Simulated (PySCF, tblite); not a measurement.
**C₅H₁₁PSe: geometry, infrared bands and NMR shifts**

Aim: predict the infrared bands and NMR shifts of C₅H₁₁PSe (`C[P@@H](=[Se])C1CCC1`).

Computed with tblite 0.8.0 and PySCF 2.14.0, with density-fitted response routines of our own, on a single molecule in the gas phase. Atoms are numbered from 0 throughout.

## (1) The molecule as given

18 atoms, charge 0, multiplicity 1; geometry from: force field or distance geometry start.

Bonds of the start (Å): C0–P1 1.81, P1–Se2 1.99, P1–C3 1.79, C3–C4 1.50, C4–C5 1.52, C5–C6 1.52, C6–C3 1.52, C0–H7 1.12, C0–H8 1.11, C0–H9 1.10, P1–H10 1.43, C3–H11 1.11, C4–H12 1.10, C4–H13 1.11, C5–H14 1.11, C5–H15 1.09, C6–H16 1.10, C6–H17 1.09.

## (2) Optimising the geometry with GFN2-xTB

Job settings and geometry (Å):

```
{"job": {"kind": "relax", "xc": "GFN2-xTB", "basis": "xTB"}, "charge": 0, "multiplicity": 1}
C     -2.377500     0.620900    -0.151700
P     -1.349500    -0.865600    -0.302600
Se    -1.555100    -1.907100    -1.982100
C      0.311500    -0.367900     0.150300
C      1.455400    -0.903200    -0.661300
C      2.142400     0.406600    -0.295200
C      0.743700     1.002900    -0.347100
H     -2.805700     0.723800     0.874300
H     -1.758400     1.523100    -0.332800
H     -3.187100     0.578300    -0.901600
H     -1.823100    -1.744600     0.718500
H      0.544400    -0.461700     1.228400
H      1.304000    -0.922600    -1.748800
H      1.983000    -1.786000    -0.238500
H      2.524600     0.326400     0.743800
H      2.852900     0.803000    -1.016300
H      0.447100     1.184000    -1.390200
H      0.538500     1.796100     0.376500
```

The run is started by

```bash
$ OMP_NUM_THREADS=1 python probes_run.py task.json out
```

One launch serves the whole session: the jobs run in the order shown.

What it wrote:

```text
step      E/eV     max force
  0    -598.50705    3.001
  1    -598.76848    1.062
  2    -598.87722    0.874
  3    -598.97042    0.977
  4    -599.02840    0.693
  5    -599.05667    0.387
  6    -599.07398    0.296
  7    -599.08871    0.328
  8    -599.10222    0.338
  9    -599.11307    0.279
 10    -599.12149    0.236
 11    -599.13065    0.261
 12    -599.14243    0.323
 13    -599.15477    0.333
 14    -599.16466    0.258
 15    -599.17285    0.242
 16    -599.18218    0.234
 17    -599.19407    0.296
 18    -599.20766    0.294
 19    -599.22009    0.249
 20    -599.22987    0.239
 21    -599.23827    0.194
 22    -599.24634    0.223
 23    -599.25268    0.178
 24    -599.25706    0.190
 25    -599.26084    0.190
 26    -599.26485    0.179
 27    -599.26949    0.170
 28    -599.27463    0.163
 29    -599.27979    0.138
 30    -599.28412    0.183
 31    -599.28790    0.178
 32    -599.29136    0.151
 33    -599.29598    0.138
 34    -599.29936    0.193
 35    -599.30512    0.215
 36    -599.30952    0.143
 37    -599.31304    0.112
 38    -599.31518    0.145
 39    -599.31654    0.177
 40    -599.31866    0.113
 41    -599.32102    0.096
 42    -599.32289    0.126
 43    -599.32486    0.176
 44    -599.32684    0.155
 45    -599.32875    0.117
 46    -599.33025    0.112
 47    -599.33184    0.115
 48    -599.33354    0.115
 49    -599.33499    0.146
 50    -599.33635    0.107
 51    -599.33780    0.092
 52    -599.33990    0.103
 53    -599.34167    0.104
 54    -599.34381    0.084
 55    -599.34515    0.077
 56    -599.34605    0.068
 57    -599.34666    0.060
 58    -599.34717    0.056
 59    -599.34761    0.086
 60    -599.34808    0.064
 61    -599.34846    0.036
 62    -599.34864    0.038
 63    -599.34888    0.042
 64    -599.34915    0.048
 65    -599.34953    0.046
 66    -599.34987    0.043
 67    -599.35014    0.047
 68    -599.35039    0.042
 69    -599.35070    0.046
 70    -599.35103    0.036
 71    -599.35130    0.036
 72    -599.35150    0.031
 73    -599.35171    0.036
 74    -599.35201    0.046
 75    -599.35239    0.041
 76    -599.35274    0.036
 77    -599.35301    0.042
 78    -599.35327    0.051
 79    -599.35367    0.054
 80    -599.35438    0.066
 81    -599.35549    0.076
 82    -599.35674    0.080
 83    -599.35743    0.083
 84    -599.35829    0.077
 85    -599.35901    0.057
 86    -599.36010    0.076
 87    -599.36087    0.092
 88    -599.36228    0.093
 89    -599.36334    0.079
 90    -599.36385    0.141
 91    -599.36470    0.055
 92    -599.36501    0.044
 93    -599.36544    0.031
 94    -599.36558    0.029
 95    -599.36573    0.023
 96    -599.36580    0.022
 97    -599.36587    0.023
 98    -599.36598    0.022
 99    -599.36615    0.029
100    -599.36631    0.028
101    -599.36639    0.015
102    -599.36644    0.014
103    -599.36648    0.018
104    -599.36654    0.017
105    -599.36660    0.012
106    -599.36663    0.014
107    -599.36665    0.013
108    -599.36667    0.011
109    -599.36670    0.010
```

Relaxation path: (not every step is listed)

```
step  energy from step 0 (eV)  largest force (eV/Å)
   0                   0.0000                3.0009
   1                  -0.2614                1.0622
   2                  -0.3702                0.8741
   3                  -0.4634                0.9775
   4                  -0.5213                0.6929
   5                  -0.5496                0.3873
   6                  -0.5669                0.2959
   7                  -0.5817                0.3282
   8                  -0.5952                0.3383
  17                  -0.6870                0.2955
  26                  -0.7578                0.1789
  35                  -0.7981                0.2154
  44                  -0.8198                0.1555
  53                  -0.8346                0.1043
  62                  -0.8416                0.0378
  71                  -0.8442                0.0356
  80                  -0.8473                0.0657
  89                  -0.8563                0.0787
  98                  -0.8589                0.0215
 104                  -0.8595                0.0173
 105                  -0.8595                0.0124
 106                  -0.8596                0.0145
 107                  -0.8596                0.0130
 108                  -0.8596                0.0106
 109                  -0.8596                0.0101
```

Close pairs (by a distance rule), those that changed most:

```
  bond  before (Å)  after (Å)  change (Å)
P1–Se2       1.987      2.078      +0.091
 P1–C3       1.792      1.842      +0.050
 C3–C4       1.501      1.537      +0.036
 C0–H7       1.117      1.088      -0.029
P1–H10       1.428      1.401      -0.027
C4–H13       1.112      1.088      -0.023
C5–H14       1.110      1.087      -0.023
 C0–H8       1.109      1.090      -0.019
```

The next job starts from the end point, and lists it.

## (3) Infrared spectrum with GFN2-xTB

Job settings and geometry (Å):

```
{"job": {"kind": "ir", "xc": "GFN2-xTB", "basis": "xTB"}, "charge": 0, "multiplicity": 1}
C     -2.589541     0.437025    -0.100150
P     -1.207631    -0.596203    -0.704987
Se    -0.932551    -0.544632    -2.763833
C      0.246031    -0.177344     0.346220
C      1.468216    -1.026831    -0.038211
C      2.079101     0.197872    -0.732970
C      0.973135     1.084357    -0.144392
H     -2.718542     0.343765     0.975961
H     -2.381971     1.474408    -0.364127
H     -3.497192     0.124481    -0.616145
H     -1.541747    -1.856249    -0.192447
H     -0.049502    -0.196175     1.398255
H      1.251746    -1.872346    -0.693539
H      2.039198    -1.378773     0.819075
H      3.093823     0.449751    -0.434332
H      2.027968     0.131278    -1.817018
H      0.423160     1.678104    -0.876098
H      1.307539     1.733830     0.662321
```

What it wrote:

```text
mode    cm-1     km/mol
  1      43.2      0.92
  2      90.5      0.82
  3     115.8      1.63
  4     135.4      0.03
  5     153.4      0.29
  6     182.5      0.99
  7     296.2      3.50
  8     331.1      3.68
  9     462.7      3.72
 10     641.3     21.32
 11     711.7      0.47
 12     732.0     20.95
 13     752.9     93.96
 14     788.6     49.42
 15     814.7      9.41
 16     831.2      3.42
 17     858.4    245.54
 18     925.8    144.17
 19     986.1      0.06
 20    1002.9      4.63
 21    1022.7     73.75
 22    1040.7      0.73
 23    1070.2      8.12
 24    1091.8      3.44
 25    1173.2      2.61
 26    1173.8      2.49
 27    1200.7      1.27
 28    1218.8      3.70
 29    1243.5      0.26
 30    1261.0      0.08
 31    1263.5      0.95
 32    1305.5     14.95
 33    1408.3      4.25
 34    1423.6      2.90
 35    1458.3      1.75
 36    1461.1      3.93
 37    1480.5      7.15
 38    2193.5    257.64
 39    2922.4     30.85
 40    2968.5     21.23
 41    2971.8     17.63
 42    2989.5      2.69
 43    2994.9      1.45
 44    3003.0     15.28
 45    3006.8     33.32
 46    3009.9     14.69
 47    3022.7     64.02
 48    3029.4     35.03
```

Which atoms move in the most intense modes:

```
cm⁻¹  km/mol                                atoms
 753    94.0            P1 36 %, C0 36 %, H8 16 %
 789    49.4                             H10 45 %
 858   245.5  H9 23 %, H7 21 %, H10 20 %, P1 13 %
 926   144.2  H10 44 %, H8 20 %, C0 13 %, H7 10 %
1023    73.8                             H11 49 %
2194   257.6                             H10 97 %
3023    64.0                             H14 79 %
3029    35.0                             H15 84 %
```

## (4) Nuclear shieldings: PBE0/pcSseg-1

Settings changed since step 3:

```diff
@@ -1,2 +1,2 @@
-{"job": {"kind": "ir", "xc": "GFN2-xTB", "basis": "xTB"}, "charge": 0, "multiplicity": 1}
+{"job": {"kind": "nmr", "xc": "PBE0", "basis": "pcSseg-1"}, "charge": 0, "multiplicity": 1}
 C     -2.589541     0.437025    -0.100150
```

With the program's defaults for keys left out, this is: GIAO PBE0/pcSseg-1 NMR shielding, non-relativistic, gas phase.

What it wrote:

```text
coarse grid: 66840 points
cycle   1  E = -2939.0461179306  dE = -1.026e-01  |g| = 7.430e-01  |ddm| = 3.978e+00
cycle   2  E = -2939.0279599714  dE =  1.816e-02  |g| = 5.632e-01  |ddm| = 1.484e+00
cycle   3  E = -2939.0971514400  dE = -6.919e-02  |g| = 2.264e-01  |ddm| = 1.122e+00
cycle   4  E = -2939.1101586719  dE = -1.301e-02  |g| = 4.873e-02  |ddm| = 3.461e-01
cycle   5  E = -2939.1105247357  dE = -3.661e-04  |g| = 1.611e-02  |ddm| = 7.587e-02
cycle   6  E = -2939.1106014798  dE = -7.674e-05  |g| = 2.522e-03  |ddm| = 2.877e-02
cycle   7  E = -2939.1106030283  dE = -1.549e-06  |g| = 1.069e-03  |ddm| = 4.267e-03
final grid: 140136 points
cycle   8  E = -2939.1105959668  dE =  1.471e-07  |g| = 1.421e-03  |ddm| = 3.050e-03
cycle   9  E = -2939.1105955261  dE =  4.407e-07  |g| = 1.935e-03  |ddm| = 3.095e-03
cycle  10  E = -2939.1105964856  dE = -9.595e-07  |g| = 1.011e-04  |ddm| = 1.810e-03
cycle  11  E = -2939.1105964882  dE = -2.583e-09  |g| = 1.828e-05  |ddm| = 1.317e-04
cycle  12  E = -2939.1105964882  dE = -6.548e-11  |g| = 5.451e-06  |ddm| = 3.194e-05
converged SCF energy = -2939.1105964882

GIAO shielding tensors (ppm)
atom      isotropic    diamagn.    paramagn.     s11        s22        s33       span
  0 C      165.504     254.774     -89.270    143.114    158.347    195.050     51.936
  1 P      309.912     965.444    -655.533    220.284    277.144    432.307    212.023
  2 Se    2387.131    3001.506    -614.375   2260.409   2332.834   2568.149    307.740
  3 C      151.885     255.130    -103.246    143.796    153.672    158.186     14.390
  4 C      163.950     250.053     -86.103    151.859    158.233    181.758     29.899
  5 C      167.490     251.325     -83.835    155.005    168.649    178.818     23.813
  6 C      168.500     248.760     -80.260    157.124    161.907    186.469     29.345
  7 H       30.460      31.018      -0.558     24.922     27.627     38.831     13.909
  8 H       30.116      30.860      -0.744     26.746     28.877     34.725      7.978
  9 H       30.001      27.871       2.130     25.085     28.481     36.435     11.350
 10 H       24.862      29.326      -4.464     20.219     21.161     33.206     12.987
 11 H       29.264      34.099      -4.835     24.004     29.066     34.722     10.718
 12 H       29.354      30.715      -1.361     24.547     29.331     34.184      9.636
 13 H       29.295      30.841      -1.546     25.527     26.435     35.923     10.396
 14 H       29.773      29.614       0.159     25.829     26.083     37.408     11.578
 15 H       29.002      30.257      -1.255     24.095     30.036     32.875      8.779
 16 H       29.253      31.264      -2.011     24.681     29.908     33.169      8.488
 17 H       29.501      31.214      -1.713     25.539     26.868     36.095     10.556
```

It took 36 s on 1 thread of Arm Neoverse V1, shared host; peak memory 0.94 GiB.

The references, computed at this level on geometries of the same kind, shield at (ppm): ¹H TMS 31.72, ¹³C TMS 186.9, ³¹P H3PO4 318.4, ⁷⁷Se Me2Se 1758. Their shielding less the atom's gives the shift. The references are single molecules in the gas phase, so shifts against H2O, NH3, PH3, H3PO4 or CFCl3 are not on the usual liquid scales and can be off by tens of ppm. Atoms listed in one row are averaged.

```
     atoms                                 environment  σ (ppm)  δ (ppm)
        C3                          sp3 CH bonded to P    151.9     35.0
        C4                           sp3 CH2 in a ring    164.0     23.0
        C0                   methyl carbon bonded to P    165.5     21.4
        C5                           sp3 CH2 in a ring    167.5     19.4
        C6                           sp3 CH2 in a ring    168.5     18.4
       H10  hydrogen on a phosphorus bonded to 2 C, Se    24.86     6.86
       H15            hydrogen on an sp3 CH2 in a ring    29.00     2.71
       H16            hydrogen on an sp3 CH2 in a ring    29.25     2.46
       H11           hydrogen on an sp3 CH bonded to P    29.26     2.45
       H13            hydrogen on an sp3 CH2 in a ring    29.29     2.42
       H12            hydrogen on an sp3 CH2 in a ring    29.35     2.36
       H17            hydrogen on an sp3 CH2 in a ring    29.50     2.22
       H14            hydrogen on an sp3 CH2 in a ring    29.77     1.94
H7, H8, H9     hydrogen on a methyl carbon bonded to P    30.19     1.52
        P1             phosphorus bonded to 2 C, Se, H    309.9      8.5
       Se2                        selenium bonded to P     2387     -629
```

The run also stored atomic charges by several schemes (e):

```
atoms  Mulliken    IAO  Hirshfeld  ESP fit
   C0     -0.45  -0.65      -0.15    -0.44
   P1      0.43   0.89       0.31    -0.05
  Se2     -0.45  -0.57      -0.29    -0.29
   C3     -0.50  -0.33      -0.06     0.12
   C4     -0.15  -0.26      -0.07    -0.18
   C5     -0.21  -0.26      -0.07     0.00
   C6     -0.16  -0.27      -0.07    -0.22
```

Mayer bond orders: C0–P1 0.96, P1–Se2 1.53, P1–C3 0.87, C3–C4 1.00, C4–C5 1.05, C5–C6 1.05, C6–C3 0.99.

Ring of atoms C3, C4, C5, C6: NICS(0) 0.5, NICS(1) -0.3, NICS(1)zz 0.6 ppm (means of both faces).

The two faces differ (NICS(1)zz 3.3 and -2.2 ppm).

## (5) Results

| quantity | value |
| --- | --- |
| strongest single infrared mode (GFN2-xTB) | 2194 cm⁻¹, 258 km/mol |
| zero-point energy (GFN2-xTB) | 91.9 kcal/mol |
| ¹³C shifts against TMS (PBE0/pcSseg-1) | 35.0, 23.0, 21.4, 19.4, 18.4 ppm |
| ¹H shifts against TMS (PBE0/pcSseg-1, means over atoms taken as alike) | 6.86, 2.71, 2.46, 2.45, 2.42, 2.36, 2.22, 1.94, 1.52 ppm |
| ³¹P shifts against H3PO4 (PBE0/pcSseg-1) | 8.5 ppm |
| ⁷⁷Se shifts against Me2Se (PBE0/pcSseg-1) | -629 ppm |

Relaxing lowered the energy by 0.860 eV in 109 steps; the close pair that moved most is P1–Se2, from 1.987 to 2.078 Å. No mode is imaginary among the 48: a minimum at this level. The strongest single mode, at 2194 cm⁻¹, moves mainly H10. Unscaled tight-binding wavenumbers are off by several per cent, some by more. Its intensities can rank the bands wrongly. At PBE0/pcSseg-1: The largest span, 308 ppm, is at Se2, where the paramagnetic term is -614 ppm. Spin-orbit coupling is left out, which matters for shieldings and couplings at and beside the heavy atoms.
